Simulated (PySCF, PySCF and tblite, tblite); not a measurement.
# C6H10O2: a path driven as rotation about a bond, and NMR exchange, part 3 of 3

PySCF and tblite. Atoms count from 0.

## (10) Shieldings, start: OLYP/pcSseg-1

Job settings and geometry (Å):

```
{"job": {"kind": "nmr", "xc": "OLYP", "basis": "pcSseg-1", "pop": false}, "charge": 0, "multiplicity": 1}
C      2.122755     0.088370     1.158296
C      1.179163    -0.374072     0.065332
O      1.599916    -1.069205    -0.842312
C     -0.209777     0.072969     0.154121
C     -0.688508     0.828816     1.373167
C     -1.063668    -0.147709    -0.879233
C     -0.749484    -0.901885    -2.124238
O     -2.328601     0.322198    -0.889035
H      3.137590    -0.172355     0.868821
H      2.051802     1.162474     1.308565
H      1.890726    -0.417359     2.093739
H     -0.683999     1.907366     1.201063
H     -1.700293     0.525713     1.649958
H     -0.056835     0.625710     2.230441
H     -0.510431    -1.936581    -1.888878
H      0.127626    -0.483674    -2.613185
H     -1.609955    -0.858382    -2.786977
H     -2.516784     0.833923    -0.091302
```

The program printed:

```text
coarse grid: 14888 points
cycle   1  E = -384.5887344524  dE =  9.772e-01  |g| = 1.102e+00  |ddm| = 3.894e+00
cycle   2  E = -381.5865358190  dE =  3.002e+00  |g| = 3.005e+00  |ddm| = 1.198e+01
cycle   3  E = -384.4190799512  dE = -2.833e+00  |g| = 1.273e+00  |ddm| = 1.196e+01
cycle   4  E = -384.8143424142  dE = -3.953e-01  |g| = 3.196e-01  |ddm| = 1.190e+00
cycle   5  E = -384.7999551196  dE =  1.439e-02  |g| = 3.821e-01  |ddm| = 6.109e-01
cycle   6  E = -384.8382298517  dE = -3.827e-02  |g| = 8.705e-02  |ddm| = 4.479e-01
cycle   7  E = -384.8396306654  dE = -1.401e-03  |g| = 3.874e-02  |ddm| = 1.048e-01
cycle   8  E = -384.8400043139  dE = -3.736e-04  |g| = 6.155e-03  |ddm| = 3.819e-02
cycle   9  E = -384.8400135158  dE = -9.202e-06  |g| = 2.630e-03  |ddm| = 1.099e-02
final grid: 143384 points
cycle  10  E = -384.9101160435  dE = -8.376e-05  |g| = 2.095e-02  |ddm| = 6.662e-02
cycle  11  E = -384.9096720618  dE =  4.440e-04  |g| = 5.187e-02  |ddm| = 6.255e-02
cycle  12  E = -384.9101891249  dE = -5.171e-04  |g| = 7.530e-03  |ddm| = 5.250e-02
cycle  13  E = -384.9102010212  dE = -1.190e-05  |g| = 1.241e-03  |ddm| = 7.793e-03
cycle  14  E = -384.9102012458  dE = -2.246e-07  |g| = 5.980e-04  |ddm| = 1.549e-03
cycle  15  E = -384.9102013116  dE = -6.578e-08  |g| = 2.697e-04  |ddm| = 8.440e-04
cycle  16  E = -384.9102013312  dE = -1.962e-08  |g| = 4.984e-05  |ddm| = 2.978e-04
cycle  17  E = -384.9102013318  dE = -6.195e-10  |g| = 1.508e-05  |ddm| = 7.750e-05
converged SCF energy = -384.9102013318

GIAO shielding tensors (ppm)
atom      isotropic    diamagn.    paramagn.     s11        s22        s33       span
  0 C      151.826     253.461    -101.635    133.566    142.062    179.851     46.284
  1 C       -4.451     246.271    -250.722    -79.566    -27.087     93.301    172.867
  2 O     -268.900     404.592    -673.492   -827.425   -302.908    323.633   1151.058
  3 C       80.034     268.730    -188.696      4.084     94.738    141.280    137.195
  4 C      170.158     248.720     -78.562    159.882    169.510    181.084     21.202
  5 C       16.059     256.167    -240.108    -74.788     17.972    104.993    179.781
  6 C      158.178     247.398     -89.219    146.744    150.892    176.900     30.156
  7 O      164.372     388.507    -224.135    105.675    151.076    236.364    130.689
  8 H       29.875      29.757       0.118     26.929     28.466     34.231      7.302
  9 H       29.459      31.825      -2.366     25.743     30.359     32.275      6.532
 10 H       29.223      30.927      -1.704     25.707     29.389     32.573      6.866
 11 H       29.911      31.344      -1.433     26.389     27.225     36.118      9.730
 12 H       30.137      32.255      -2.118     25.787     29.761     34.863      9.076
 13 H       29.489      32.219      -2.729     24.793     29.229     34.446      9.654
 14 H       28.968      30.231      -1.263     25.171     27.665     34.068      8.898
 15 H       28.855      30.548      -1.693     25.077     28.288     33.200      8.123
 16 H       29.838      28.058       1.780     25.400     29.493     34.620      9.220
 17 H       26.448      35.268      -8.820     18.479     27.409     33.457     14.978
```

Run time: 47 s. Hardware: 1 thread of Intel Xeon 6975P-C, shared host; peak memory 0.75 GiB.

This run: HOMO -4.99 eV, LUMO -1.52 eV; dipole 3.37 D.

## (11) Single-point energy, saddle of leg 1: OLYP/pcSseg-1

Job settings and geometry (Å):

```
{"job": {"kind": "sp", "xc": "OLYP", "basis": "pcSseg-1", "pop": false}, "charge": 0, "multiplicity": 1}
C      1.806056    -0.795757     0.938281
C      1.312327     0.324736     0.055604
O      2.048185     1.030668    -0.585220
C     -0.173901     0.513613     0.101299
C     -0.646020     1.485819     1.156962
C     -0.990853    -0.132757    -0.730708
C     -0.538821    -1.083446    -1.795135
O     -2.349961    -0.005065    -0.698710
H      2.886041    -0.892988     0.865340
H      1.525773    -0.587232     1.968962
H      1.325363    -1.725919     0.644280
H     -1.339251     2.217432     0.739562
H     -1.140234     0.966641     1.981031
H      0.203772     2.030951     1.560419
H      0.534225    -1.017961    -1.943298
H     -1.048205    -0.843069    -2.725821
H     -0.808935    -2.103648    -1.524061
H     -2.605562     0.617983    -0.008784
```

The program printed:

```text
coarse grid: 14888 points
cycle   1  E = -384.5873681129  dE =  9.527e-01  |g| = 1.087e+00  |ddm| = 3.863e+00
cycle   2  E = -383.5339005404  dE =  1.053e+00  |g| = 2.455e+00  |ddm| = 4.741e+00
cycle   3  E = -384.7548066334  dE = -1.221e+00  |g| = 5.638e-01  |ddm| = 4.228e+00
cycle   4  E = -384.8259882059  dE = -7.118e-02  |g| = 1.237e-01  |ddm| = 6.158e-01
cycle   5  E = -384.8272485762  dE = -1.260e-03  |g| = 8.894e-02  |ddm| = 1.504e-01
cycle   6  E = -384.8290631213  dE = -1.815e-03  |g| = 2.479e-02  |ddm| = 9.037e-02
cycle   7  E = -384.8291773572  dE = -1.142e-04  |g| = 1.283e-02  |ddm| = 3.189e-02
cycle   8  E = -384.8292131501  dE = -3.579e-05  |g| = 1.519e-03  |ddm| = 1.358e-02
cycle   9  E = -384.8292136076  dE = -4.575e-07  |g| = 4.013e-04  |ddm| = 2.195e-03
final grid: 143384 points
cycle  10  E = -384.9000878057  dE = -3.020e-06  |g| = 2.951e-02  |ddm| = 6.515e-02
cycle  11  E = -384.8990030020  dE =  1.085e-03  |g| = 7.984e-02  |ddm| = 8.950e-02
cycle  12  E = -384.9002376525  dE = -1.235e-03  |g| = 9.149e-03  |ddm| = 7.132e-02
cycle  13  E = -384.9002552559  dE = -1.760e-05  |g| = 1.061e-03  |ddm| = 7.195e-03
cycle  14  E = -384.9002554508  dE = -1.949e-07  |g| = 4.371e-04  |ddm| = 1.247e-03
cycle  15  E = -384.9002554933  dE = -4.246e-08  |g| = 1.709e-04  |ddm| = 5.309e-04
cycle  16  E = -384.9002554997  dE = -6.442e-09  |g| = 5.784e-05  |ddm| = 2.045e-04
cycle  17  E = -384.9002555005  dE = -7.535e-10  |g| = 1.253e-05  |ddm| = 7.720e-05
converged SCF energy = -384.9002555005
```

Wall time 27 s (1 thread of Intel Xeon 6975P-C, shared host); peak memory 0.53 GiB.

In short: HOMO -5.02 eV, LUMO -1.34 eV; dipole 2.73 D.

## (12) Shieldings, end: OLYP/pcSseg-1

Job settings and geometry (Å):

```
{"job": {"kind": "nmr", "xc": "OLYP", "basis": "pcSseg-1", "pop": false}, "charge": 0, "multiplicity": 1}
C      1.902232    -0.953612     0.392661
C      1.173099     0.307155     0.792845
O      1.724564     1.105793     1.528353
C     -0.198099     0.553236     0.321570
C     -0.864798     1.748299     0.973586
C     -0.888226    -0.142752    -0.611703
C     -0.460046    -1.312434    -1.440492
O     -2.156444     0.206090    -0.934940
H      2.153387    -0.930580    -0.664134
H      2.825060    -1.004256     0.966489
H      1.303106    -1.835491     0.596667
H     -1.151626     2.502659     0.238735
H     -1.743001     1.453987     1.551582
H     -0.150126     2.202390     1.655308
H      0.456676    -1.102682    -1.983974
H     -1.254860    -1.515943    -2.154582
H     -0.309660    -2.199272    -0.829907
H     -2.448561     0.960225    -0.405587
```

The program printed:

```text
coarse grid: 14888 points
cycle   1  E = -384.5853831664  dE =  9.708e-01  |g| = 1.102e+00  |ddm| = 3.919e+00
cycle   2  E = -381.8414024508  dE =  2.744e+00  |g| = 3.097e+00  |ddm| = 6.165e+00
cycle   3  E = -384.4692946862  dE = -2.628e+00  |g| = 1.173e+00  |ddm| = 5.998e+00
cycle   4  E = -384.8260826405  dE = -3.568e-01  |g| = 2.159e-01  |ddm| = 1.271e+00
cycle   5  E = -384.8101505712  dE =  1.593e-02  |g| = 3.257e-01  |ddm| = 5.289e-01
cycle   6  E = -384.8365556876  dE = -2.641e-02  |g| = 6.299e-02  |ddm| = 3.690e-01
cycle   7  E = -384.8375126920  dE = -9.570e-04  |g| = 2.054e-02  |ddm| = 7.408e-02
cycle   8  E = -384.8376148310  dE = -1.021e-04  |g| = 3.252e-03  |ddm| = 2.222e-02
cycle   9  E = -384.8376169446  dE = -2.114e-06  |g| = 1.380e-03  |ddm| = 4.215e-03
final grid: 143384 points
cycle  10  E = -384.9082160779  dE = -2.824e-05  |g| = 2.837e-02  |ddm| = 6.732e-02
cycle  11  E = -384.9072168699  dE =  9.992e-04  |g| = 7.658e-02  |ddm| = 9.476e-02
cycle  12  E = -384.9083527907  dE = -1.136e-03  |g| = 9.109e-03  |ddm| = 7.824e-02
cycle  13  E = -384.9083698597  dE = -1.707e-05  |g| = 2.196e-03  |ddm| = 9.997e-03
cycle  14  E = -384.9083708794  dE = -1.020e-06  |g| = 6.997e-04  |ddm| = 2.663e-03
cycle  15  E = -384.9083709923  dE = -1.129e-07  |g| = 2.869e-04  |ddm| = 9.956e-04
cycle  16  E = -384.9083710129  dE = -2.061e-08  |g| = 5.559e-05  |ddm| = 2.794e-04
cycle  17  E = -384.9083710136  dE = -7.000e-10  |g| = 1.513e-05  |ddm| = 7.151e-05
converged SCF energy = -384.9083710136

GIAO shielding tensors (ppm)
atom      isotropic    diamagn.    paramagn.     s11        s22        s33       span
  0 C      150.918     253.212    -102.294    133.208    142.957    176.588     43.380
  1 C       -1.191     246.888    -248.079    -78.433    -25.077     99.937    178.370
  2 O     -276.508     399.939    -676.446   -813.979   -322.385    306.841   1120.820
  3 C       71.295     264.478    -193.183     12.238     68.106    133.539    121.301
  4 C      173.679     247.939     -74.260    157.132    177.826    186.081     28.949
  5 C       19.472     254.747    -235.276    -73.085     27.403    104.098    177.184
  6 C      159.444     250.096     -90.653    147.384    153.407    177.541     30.157
  7 O      151.690     388.002    -236.313    116.918    137.049    201.102     84.184
  8 H       29.421      31.847      -2.426     25.800     30.338     32.125      6.325
  9 H       29.536      29.465       0.071     26.254     28.235     34.119      7.864
 10 H       29.439      32.509      -3.070     25.763     30.601     31.953      6.189
 11 H       30.727      31.143      -0.417     26.531     28.840     36.810     10.279
 12 H       30.742      31.146      -0.404     26.457     28.797     36.971     10.514
 13 H       27.926      31.826      -3.900     22.303     27.445     34.031     11.728
 14 H       29.275      31.329      -2.054     25.528     28.545     33.752      8.225
 15 H       29.595      28.735       0.860     25.231     29.321     34.232      9.001
 16 H       29.207      30.841      -1.634     25.670     28.220     33.731      8.061
 17 H       26.600      35.018      -8.418     18.589     27.501     33.711     15.122
```

Wall time 35 s (1 thread of Intel Xeon 6975P-C, shared host); peak memory 0.76 GiB.

In short: HOMO -5.20 eV, LUMO -1.64 eV; dipole 3.02 D.

## (13) Second level: OLYP/pcSseg-1 + D3(BJ)

Job settings and geometry (Å):

```
{"job": {"smiles": "CC(=O)C(C)=C(C)O", "charge": 0, "mult": 1, "motion": "rotation", "what": "diene or enone", "atoms": [1, 3], "drives": [{"terms": [["t", [0, 1, 3, 4], 0.25], ["t", [0, 1, 3, 5], 0.25], ["t", [2, 1, 3, 4], 0.25], ["t", [2, 1, 3, 5], 0.25]], "by": 180, "n": 12}], "study": "path", "level": {"kind": "nmr", "xc": "OLYP", "basis": "pcSseg-1", "wide": true}, "fields": [60, 400, 700], "first": 0, "seed": 235, "kind": "pathvar"}, "charge": 0, "multiplicity": 1}
C      2.122755     0.088370     1.158296
C      1.179163    -0.374072     0.065332
O      1.599916    -1.069205    -0.842312
C     -0.209777     0.072969     0.154121
C     -0.688508     0.828816     1.373167
C     -1.063668    -0.147709    -0.879233
C     -0.749484    -0.901885    -2.124238
O     -2.328601     0.322198    -0.889035
H      3.137590    -0.172355     0.868821
H      2.051802     1.162474     1.308565
H      1.890726    -0.417359     2.093739
H     -0.683999     1.907366     1.201063
H     -1.700293     0.525713     1.649958
H     -0.056835     0.625710     2.230441
H     -0.510431    -1.936581    -1.888878
H      0.127626    -0.483674    -2.613185
H     -1.609955    -0.858382    -2.786977
H     -2.516784     0.833923    -0.091302
```

The program printed:

```text
stationary points (kcal/mol above the start)
  n  kind          group   xTB      DFT    lowest mode
  0  minimum      C1       0.00     0.00      52.9
  1  saddle       C1       5.36     7.92     -61.9
  2  minimum      C1       2.54     0.98      18.0

GFN2-xTB energies: T/K, barrier G, reaction G (kcal/mol), k forward, k back (1/s)
 150.00     4.42     2.68   1.15e+06   9.09e+09
 200.00     4.36     2.67   7.11e+07   5.83e+10
 250.00     4.31     2.66   8.82e+08   1.85e+11
 298.15     4.27     2.64   4.58e+09   3.97e+11
 350.00     4.24     2.63   1.65e+10   7.21e+11
 400.00     4.21     2.61   4.17e+10   1.11e+12
 500.00     4.18     2.57   1.54e+11   2.05e+12

CAM-B3LYP/pcSseg-1 + D3(BJ) energies: T/K, barrier G, reaction G (kcal/mol), k forward, k back (1/s)
 150.00     6.14     1.67   3.52e+03    9.6e+05
 200.00     6.09     1.66   9.25e+05   6.07e+07
 250.00     6.04     1.65   2.74e+07   7.61e+08
 298.15     6.00     1.64   2.49e+08   3.96e+09
 350.00     5.96     1.62   1.38e+09   1.42e+10
 400.00     5.94     1.61   4.76e+09   3.59e+10
 500.00     5.91     1.56   2.72e+10   1.31e+11

OLYP/pcSseg-1 + D3(BJ) energies: T/K, barrier G, reaction G (kcal/mol), k forward, k back (1/s)
 150.00     6.98     1.11        210   8.75e+03
 200.00     6.93     1.10   1.12e+05   1.79e+06
 250.00     6.88     1.09   5.04e+06   4.54e+07
 298.15     6.84     1.08   6.03e+07   3.73e+08
 350.00     6.80     1.06   4.12e+08    1.9e+09
 400.00     6.78     1.05   1.65e+09   6.16e+09
 500.00     6.75     1.00   1.17e+10   3.21e+10
```

Run time: 3.8 min. Hardware: 1 thread of Intel Xeon 6975P-C, shared host; peak memory 0.95 GiB. This counts the runs that the step sums up.

Barriers by level (kcal/mol; entropies in cal/(mol K)). Zero-point and thermal terms come from xTB in every row. ΔG‡ leaves symmetry out; the rate counts one path; effective ΔG‡, where given, is the barrier that would give that rate by Eyring's equation alone:

```csv
level,ΔE‡,with zero-point,ΔH‡,ΔS‡,ΔG‡ (298 K),ΔE of reaction,k at 298 K (1/s),effective ΔG‡
GFN2-xTB,5.36,4.50,4.51,0.8,4.27,2.54,4.6e+09,4.27
CAM-B3LYP/pcSseg-1 + D3(BJ),7.08,6.23,6.23,0.8,6.00,1.54,2.5e+08,6.00
OLYP/pcSseg-1 + D3(BJ),7.92,7.07,7.07,0.8,6.84,0.98,6e+07,6.84
```

## (14) Summary of results

What follows sums up all 3 parts.

```
                             quantity                             value
barrier (CAM-B3LYP/pcSseg-1 + D3(BJ))  ΔE‡ 7.1, ΔG‡(298 K) 6.0 kcal/mol
                   barrier (GFN2-xTB)                  ΔE‡ 5.4 kcal/mol
                        rate at 298 K                       2.5e+08 s⁻¹
                      end of the path       1.5 kcal/mol from the start
```

**Reading.** The barrier is 7.1 kcal/mol at the DFT level (xTB: 5.4); with thermal terms and the count of paths the DFT value gives a rate of 2.5e+08 s⁻¹ at 298 K. An error of 1.4 kcal/mol changes that rate tenfold. OLYP/pcSseg-1 + D3(BJ) moves the barrier from 7.1 to 7.9 kcal/mol.
